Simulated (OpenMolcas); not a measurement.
# UB3LYP/ANO-RCC-VDZP (DKH2, RICD fitting, scramble 0.25) run of GeH2Cl2 (dichlorogermane)

We compute an energy scan of GeH2Cl2 (dichlorogermane). 

The results are computed with OpenMolcas 26.06.

4 further runs of the same task are left out: 2 that didn't finish, 2 set aside as unsound or not needed.

### 1 Starting point

GeH2Cl2 has 5 atoms, charge 0, and is taken as a singlet. SMILES: `[Cl][GeH2][Cl]`. The coordinates come from a PBE0-D4/def2-TZVP relaxation.

Bond lengths: Cl1–Ge2 2.140 Å, Ge2–Cl3 2.140 Å, Ge2–H4 1.528 Å, Ge2–H5 1.528 Å. Angles: Cl1–Ge2–Cl3 108.2°, Cl1–Ge2–H4 108.2°, Cl1–Ge2–H5 108.2°, Cl3–Ge2–H4 108.2°, Cl3–Ge2–H5 108.2°, H4–Ge2–H5 115.8°.

### 2 The energy along one coordinate at UB3LYP/ANO-RCC-VDZP (DKH2, RICD fitting, scramble 0.25)

point1.xyz reads:

```xyz
5
R = 6.419
Cl    -5.369559    -0.633734     3.244563
Ge     0.027400     0.080300    -0.156400
Cl     1.579400    -1.030200     0.811000
H     -0.198900    -0.525000    -1.541400
H      0.413600     1.558900    -0.131900
```

test.input reads:

```
* Cl2GeH2 Kohn-Sham DFT
>>> EXPORT MOLCAS_PRINT=2

&GATEWAY
 Coord
 point1.xyz
 Basis
 ANO-RCC-VDZP
 Group
 NoSym
 RICD

&SEWARD

&SCF
 UHF
 KSDFT
 B3LYP
 Scramble
 0.25
 PrOrbitals
 0
>>> ForEach K in (1, 2, 3, 4, 5, 6, 7, 8, 9)

&GATEWAY
 Coord
 $CurrDir/point$K.xyz
 Basis
 ANO-RCC-VDZP
 Group
 NoSym
 RICD

&SEWARD

&SCF
 UHF
 KSDFT
 B3LYP
 PrOrbitals
 0
 FileOrb
 $Project.UhfOrb
>>> EndDo
```

Run with:

```
$ export MOLCAS_MEM=1860
$ pymolcas test.input > test.log
```

The program printed:

```text
--- Start Module: gateway ---

                                              &GATEWAY

                       available to each process: 1.9 GB of memory, 1 thread

++    Symmetry information:
      ---------------------

                    Character Table for C1

                             E
                    a        1  x, y, xy, Rz, z, xz, Ry, yz, Rx, I
--

++    Basis set information:
      ----------------------

      Basis set label: CL.ANO-RCC...4S3P1D.

      Electronic valence basis set:
      ------------------
      Associated Effective Charge  17.000000 au
      Associated Actual Charge     17.000000 au
      Nuclear Model: Point charge

      Shell  nPrim  nBasis  Cartesian Spherical Contaminant
         s      17       4        X
         p      12       3        X
         d       5       1                 X

      Basis set label: GE.ANO-RCC...5S4P2D.

      Electronic valence basis set:
      ------------------
      Associated Effective Charge  32.000000 au
      Associated Actual Charge     32.000000 au
      Nuclear Model: Point charge

      Shell  nPrim  nBasis  Cartesian Spherical Contaminant
         s      20       5        X
         p      17       4        X
         d      11       2                 X

      Basis set label: CL.ANO-RCC...4S3P1D.

      Electronic valence basis set:
      ------------------
      Associated Effective Charge  17.000000 au
      Associated Actual Charge     17.000000 au
      Nuclear Model: Point charge

      Shell  nPrim  nBasis  Cartesian Spherical Contaminant
         s      17       4        X
         p      12       3        X
         d       5       1                 X

      Basis set label: H.ANO-RCC...2S1P.

      Electronic valence basis set:
      ------------------
      Associated Effective Charge   1.000000 au
      Associated Actual Charge      1.000000 au
      Nuclear Model: Point charge

      Shell  nPrim  nBasis  Cartesian Spherical Contaminant
         s       8       2        X
         p       4       1        X
--

++    Molecular structure info:
      -------------------------

                    ************************************************
                    **** Cartesian Coordinates / bohr, angstrom ****
                    ************************************************

     Center  Label                x              y              z                     x              y              z
        1      CL1            -10.146996      -1.197584       6.131335             -5.369559      -0.633734       3.244563
        2      GE2              0.051778       0.151745      -0.295553              0.027400       0.080300      -0.156400
        3      CL3              2.984633      -1.946796       1.532568              1.579400      -1.030200       0.811000
        4      H4              -0.375867      -0.992106      -2.912824             -0.198900      -0.525000      -1.541400
        5      H5               0.781591       2.945894      -0.249255              0.413600       1.558900      -0.131900

                    ***************************************
                    *    InterNuclear Distances / bohr    *
                    ***************************************

               1 CL1           2 GE2           3 CL3           4 H4            5 H5
    1 CL1      0.000000
    2 GE2     12.130152        0.000000
    3 CL3     13.933760        4.043209        0.000000
    4 H4      13.315931        2.888145        5.653839        0.000000
    5 H5      13.315943        2.888259        5.653911        4.893072        0.000000

                    *******************************************
                    *    InterNuclear Distances / angstrom    *
                    *******************************************

               1 CL1           2 GE2           3 CL3           4 H4            5 H5
    1 CL1      0.000000
    2 GE2      6.419000        0.000000
    3 CL3      7.373428        2.139574        0.000000
    4 H4       7.046487        1.528341        2.991883        0.000000
    5 H5       7.046494        1.528401        2.991921        2.589302        0.000000

                    **************************************
                    *    Valence Bond Angles / degree    *
                    **************************************
                          Atom centers                 Phi
                      4 H4       2 GE2      5 H5       115.79
--

            Nuclear Potential Energy            231.06490436 au

--- Stop Module: gateway /rc=_RC_ALL_IS_WELL_ ---
--- Module gateway spent 2 seconds ---

--- Start Module: seward ---

                                              &SEWARD

                       available to each process: 1.9 GB of memory, 1 thread

[... 53 lines left out ...]
      Nuclear repulsion energy =  231.06490436
[... 67 lines left out ...]
++ Convergence information
                               UHF B3LYP      iterations: Energy and convergence statistics
[... 138 lines left out ...]
       Convergence after 170 Iterations
[... 3 lines left out ...]
 *                                             SCF/KS-DFT Program, Final results                                             *
 *                                                       Final Results                                                       *
[... 98 lines left out ...]
      Title: Natural orbitals
[... 58 lines left out ...]
      Dipole Moment (debye):
[... 193 lines left out ...]
      Nuclear repulsion energy =  231.06490436
[... 66 lines left out ...]
++ Convergence information
                               UHF B3LYP      iterations: Energy and convergence statistics
[... 14 lines left out ...]
       Convergence after   7 Iterations
[... 3 lines left out ...]
 *                                             SCF/KS-DFT Program, Final results                                             *
 *                                                       Final Results                                                       *
[... 98 lines left out ...]
      Title: Natural orbitals
[... 21 lines left out ...]
      Dipole Moment (debye):
[... 195 lines left out ...]
      Nuclear repulsion energy =  347.56752163
[... 66 lines left out ...]
++ Convergence information
                               UHF B3LYP      iterations: Energy and convergence statistics
[... 15 lines left out ...]
       Convergence after   8 Iterations
[... 3 lines left out ...]
 *                                             SCF/KS-DFT Program, Final results                                             *
 *                                                       Final Results                                                       *
[... 98 lines left out ...]
      Title: Natural orbitals
[... 44 lines left out ...]
      Dipole Moment (debye):
[... 195 lines left out ...]
      Nuclear repulsion energy =  365.19921597
[... 66 lines left out ...]
++ Convergence information
                               UHF B3LYP      iterations: Energy and convergence statistics
[... 16 lines left out ...]
       Convergence after   9 Iterations
[... 3 lines left out ...]
 *                                             SCF/KS-DFT Program, Final results                                             *
 *                                                       Final Results                                                       *
[... 13 lines left out ...]
      No orbitals printed

++    Static properties:
      ------------------

      LoProp Charges per center

                   CL1      GE2      CL3      H4       H5
      Nuclear     17.0000  32.0000  17.0000   1.0000   1.0000
      Electronic -17.2135 -31.3859 -17.2954  -1.0526  -1.0526

      Total       -0.2135   0.6141  -0.2954  -0.0526  -0.0526
--

      No orbitals printed

++    Molecular charges:
      ------------------

      Mulliken charges per centre
      ---------------------------

                            CL1                     GE2                     CL3                     H4                      H5
                     alpha        beta       alpha        beta       alpha        beta       alpha        beta       alpha        beta
      Total        8.6683      8.6683     15.4595     15.4595      8.6932      8.6932      0.5895      0.5895      0.5895      0.5895
      Total             17.3367                 30.9190                 17.3864                  1.1790                  1.1790

      Charge           -0.3367                  1.0810                 -0.3864                 -0.1790                 -0.1790

      Total electronic charge=   68.000000

      Total            charge=   -0.000000
--

++    Static properties:
      ------------------

      LoProp Charges per center

                   CL1      GE2      CL3      H4       H5
      Nuclear     17.0000  32.0000  17.0000   1.0000   1.0000
      Electronic -17.2135 -31.3859 -17.2954  -1.0526  -1.0526

      Total       -0.2135   0.6141  -0.2954  -0.0526  -0.0526
--

++    Natural Bond Order analysis
      ---------------------------
      Based on LoProp computed density
      -------------------------------------------------------------------------------------
      Atom A       Atom B       Bond Order
      -------------------------------------------------------------------------------------
      NBO located      0.979 non-bonded electrons on atom CL1
      NBO located      1.003 non-bonded electrons on atom CL1
      NBO located      1.000 non-bonded electrons on atom CL1
      NBO located      1.000 non-bonded electrons on atom CL1
      NBO located      1.000 non-bonded electrons on atom CL1
      NBO located      1.000 non-bonded electrons on atom CL1
      NBO located      1.012 non-bonded electrons on atom GE2
      NBO located      1.009 non-bonded electrons on atom GE2
      NBO located      1.004 non-bonded electrons on atom GE2
      NBO located      0.996 non-bonded electrons on atom GE2
      NBO located      0.997 non-bonded electrons on atom GE2
      NBO located      0.997 non-bonded electrons on atom GE2
      NBO located      1.001 non-bonded electrons on atom GE2
      NBO located      0.999 non-bonded electrons on atom GE2
      NBO located      1.000 non-bonded electrons on atom GE2
      NBO located      1.000 non-bonded electrons on atom GE2
      NBO located      1.000 non-bonded electrons on atom GE2
      NBO located      1.000 non-bonded electrons on atom GE2
      NBO located      1.000 non-bonded electrons on atom GE2
      NBO located      1.000 non-bonded electrons on atom GE2
      NBO located      1.008 non-bonded electrons on atom CL3
      NBO located      1.003 non-bonded electrons on atom CL3
      NBO located      1.000 non-bonded electrons on atom CL3
      NBO located      1.000 non-bonded electrons on atom CL3
      NBO located      1.000 non-bonded electrons on atom CL3
      NBO located      1.000 non-bonded electrons on atom CL3
      The remaining    8.950 electrons are to be considered as diffuse
--

++    Molecular orbitals:
      -------------------

      Title: Natural orbitals

      Molecular orbitals for symmetry species 1: a

          Orbital            1         2         3         4         5         6         7         8         9        10
          Energy         -404.1261 -101.8842 -101.8956  -51.0432  -44.5979  -44.5971  -44.5963   -9.5381   -9.5167   -7.2372
          Occ. No.          2.0000    2.0000    2.0000    2.0000    2.0000    2.0000    2.0000    2.0000    2.0000    2.0000

[... 72 lines of this table left out ...]
       73 H5     2pz        0.0000    0.0000    0.0000   -0.0000   -0.0000   -0.0001   -0.0001    0.0004    0.0004    0.0003

          Orbital           11        12        13        14        15        16        17        18        19        20
          Energy           -7.2299   -7.2295   -7.2162   -7.2091   -7.2089   -6.4630   -4.4805   -4.4779   -4.4669   -1.2382
          Occ. No.          2.0000    2.0000    2.0000    2.0000    2.0000    2.0000    2.0000    2.0000    2.0000    2.0000

[... 72 lines of this table left out ...]
       73 H5     2pz        0.0001    0.0001    0.0002    0.0001    0.0001    0.0000    0.0000    0.0001   -0.0001   -0.0003

          Orbital           21        22        23        24        25        26        27        28        29        30
          Energy           -1.2300   -1.2150   -1.1571   -1.0606   -0.6167   -0.7434   -0.7907   -0.3848   -0.3776   -0.3885
          Occ. No.          2.0000    2.0000    2.0000    2.0000    2.0000    2.0000    2.0000    2.0000    2.0000    2.0000

[... 72 lines of this table left out ...]
       73 H5     2pz        0.0013   -0.0018   -0.0008   -0.0047   -0.0005    0.0027    0.0012    0.0010   -0.0039    0.0035

          Orbital           31        32        33        34        35        36        37        38        39        40
          Energy           -0.5296   -0.4327   -0.5235   -0.3728    0.4302    0.2103    0.4134    0.4113    0.2455    0.3682
          Occ. No.          2.0000    2.0000    2.0000    2.0000    0.0000    0.0000    0.0000    0.0000    0.0000    0.0000

[... 72 lines of this table left out ...]
       73 H5     2pz       -0.0001   -0.0001    0.0016    0.0002    0.1122   -0.0285   -0.1350    0.0644    0.0437   -0.0054

          Orbital           41        42        43        44        45        46        47        48        49
          Energy            0.6894    0.5960    0.7243    0.8218    0.7724    0.5386    2.5061    1.1198    1.4554
          Occ. No.          0.0000    0.0000    0.0000    0.0000    0.0000    0.0000    0.0000    0.0000    0.0000

[... 72 lines of this table left out ...]
       73 H5     2pz        0.0124   -0.2090    0.2535   -0.4301    0.3466    0.0243    0.1128   -0.2443   -0.3885
--

++    Molecular properties:
      ---------------------

      Charge (e):
                      =   -0.0000
      Dipole Moment (debye):
      Origin of the operator (angstrom)=    0.0124   -0.2312    0.3107
                   X= -6.9601E-01               Y=  1.1765E+00               Z= -1.4372E+00           Total=  1.9835E+00
      Quadrupole Moment (debye*angstrom):
      Origin of the operator (angstrom)=    0.0124   -0.2312    0.3107
                  XX= -4.6261E+01              XY=  9.9084E-01              XZ= -3.4659E-01              YY= -4.3845E+01
                  YZ= -1.9807E-01              ZZ= -4.3244E+01
      In traceless form (debye*angstrom)
                  XX= -2.7167E+00              XY=  1.4863E+00              XZ= -5.1988E-01              YY=  9.0762E-01
                  YZ= -2.9710E-01              ZZ=  1.8091E+00
--

--- Stop Module: scf /rc=_RC_ALL_IS_WELL_ ---
--- Module scf spent 4 seconds ---

>>> END FOREACH

.##################.
.# Happy landing! #.
.##################.

    Timing: Wall=151.22 User=137.45 System=13.39
```

It took 2.5 min on 1 thread of Intel Xeon 6975P-C (Granite Rapids), shared host; peak memory 0.25 GiB.

The scan, from its lowest point:

```csv
Ge2–Cl1 (Å),energy (kJ/mol)
6.419,353.3
5.135,345.4
4.279,325.2
3.637,281.5
3.102,190.9
2.674,87.3
2.354,15.6
2.140,0.0
1.926,64.5
```

### 3 Summary of results

At UB3LYP/ANO-RCC-VDZP (DKH2, RICD fitting, scramble 0.25):

```
                 quantity           value
lowest energy of the scan  -3023.36729 Eh
```
